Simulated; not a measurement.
# GaCl (SMILES [Cl][Ga]) at B2PLYP/cc-pVTZ

What is the electronic atomisation energy of GaCl at B2PLYP/cc-pVTZ? 

The calculation is run with an electronic-structure code.

31 further runs of the same task are left out: 31 set aside as unsound or not needed.

## (1) The structure to begin with

GaCl: 2 atoms, total charge 0, spin state singlet. As SMILES, `[Cl][Ga]`. The coordinates come from a PBE0-D4/def2-TZVP relaxation.

Bond lengths: Cl1–Ga2 2.216 Å.

## (2) A single-point energy at B2PLYP/cc-pVTZ

Input file input.yaml:

```yaml
crystal:
  periodic: [false, false, false]
  atoms:
    - {symbol: Cl, position_ang: [-0.000000, 0.000000, -0.023560]}
    - {symbol: Ga, position_ang: [0.000000, -0.000000, 2.192160]}
basis:
  gaussian: {orbitals: cc-pVTZ}
hamiltonian: {xc: {name: B2PLYP}}
correlation: {frozen_orbitals: {Cl: 5, Ga: 9}}
accuracy: high
output: {orbitals: {seedname: orbitals}}
```

Command:

```
dft run input.yaml --threads 1 --pin off --max-ram 3480MiB --events-out events.jsonl --progress --plain --runs-dir runs
```

Standard output:

```text
Warning: RAYON_NUM_THREADS=1 ignored (pool sized by the plan → 1); use --threads N
Functional definition: B2PLYP
  name "B2PLYP"
  parameter a = 0.53
  parameter c = 0.27
  exchange = (1 - a)*b88_x + a*exact_x
  correlation = (1 - c)*lyp_c + c*(mp2_os + mp2_ss)
1035 factors; integrals over basis functions are off by at most 4.2e-9 eV
mean field evaluation 1: about -64886.1913 eV, gradient 1.7e1 eV
mean field evaluation 2: about -64886.2333 eV, gradient 1.7e1 eV
mean field evaluation 4: about -64887.1233 eV, gradient 6.9e-1 eV
mean field evaluation 8: about -64887.1280 eV, gradient 8.6e-2 eV
mean field evaluation 16: about -64887.1280 eV, gradient 8.0e-6 eV
mean field -64887.12803581 eV, -2384.5579732409 hartree, gradient 1.3e-8 eV, S^2 0.000000; 0 other end points of the search recorded, 0 dependent functions left out
14 core orbitals not correlated: weight in the atoms' cores, before any rotation towards them, 1.000 or more for the frozen orbitals, at most 0.000 for the correlated occupied ones
reference -64887.12805289 eV, -2384.5579738688 hartree; 10, 10 occupied and 53, 53 virtual orbitals, 1035 factors
second order -10.53284051 eV of doubles, -0.00000000 eV of singles
Total energy: -64889.97191983 eV, -2384.6624840511 hartree
```

Run time: 6 s. Hardware: 1 thread of Arm Neoverse V2, shared host; peak memory 0.17 GiB.

## (3) The Cl atom at the same level

Input file molecule.yaml:

```yaml
crystal:
  periodic: [false, false, false]
  atoms:
    - {symbol: Cl, position_ang: [0.000000, 0.000000, 0.000000]}
basis:
  gaussian:
    orbitals: cc-pVTZ
magnetization:
  spin_polarized: true
  initial_magnetization: 1
hamiltonian:
  xc: {name: B2PLYP}
correlation:
  frozen_orbitals: {Cl: 5}
accuracy: high
```

Run the same way, it converges to -460.03002 Eh (log not shown).

## (4) The Ga atom

Input file in.yaml:

```yaml
basis:
  gaussian:
    orbitals: cc-pVTZ
crystal:
  periodic: [false, false, false]
  atoms:
    - symbol: Ga
      position_ang: [0.000000, 0.000000, 0.000000]
magnetization:
  spin_polarized: true
  initial_magnetization: 1
hamiltonian:
  xc: {name: B2PLYP}
correlation:
  frozen_orbitals: {Ga: 9}
accuracy: high
```

Run the same way, it converges to -1924.45653 Eh (log not shown).

## (5) Summary of results

At B2PLYP/cc-pVTZ, 14 core orbitals frozen:

```
                                     quantity           value
                       molecule: total energy  -2384.66248 Eh
  molecule: HOMO energy (SCF part's orbitals)        -8.29 eV
  molecule: LUMO energy (SCF part's orbitals)        -0.73 eV
molecule: HOMO–LUMO gap (SCF part's orbitals)         7.56 eV
                        Cl atom: total energy   -460.03002 Eh
                                Cl atom: ⟨S²⟩           0.755
                        Ga atom: total energy  -1924.45653 Eh
                                Ga atom: ⟨S²⟩           0.755
                electronic atomisation energy        4.787 eV
```

In words: Taking the molecule apart into free atoms costs 4.79 eV (462 kJ/mol), before zero-point energy and without spin-orbit coupling.
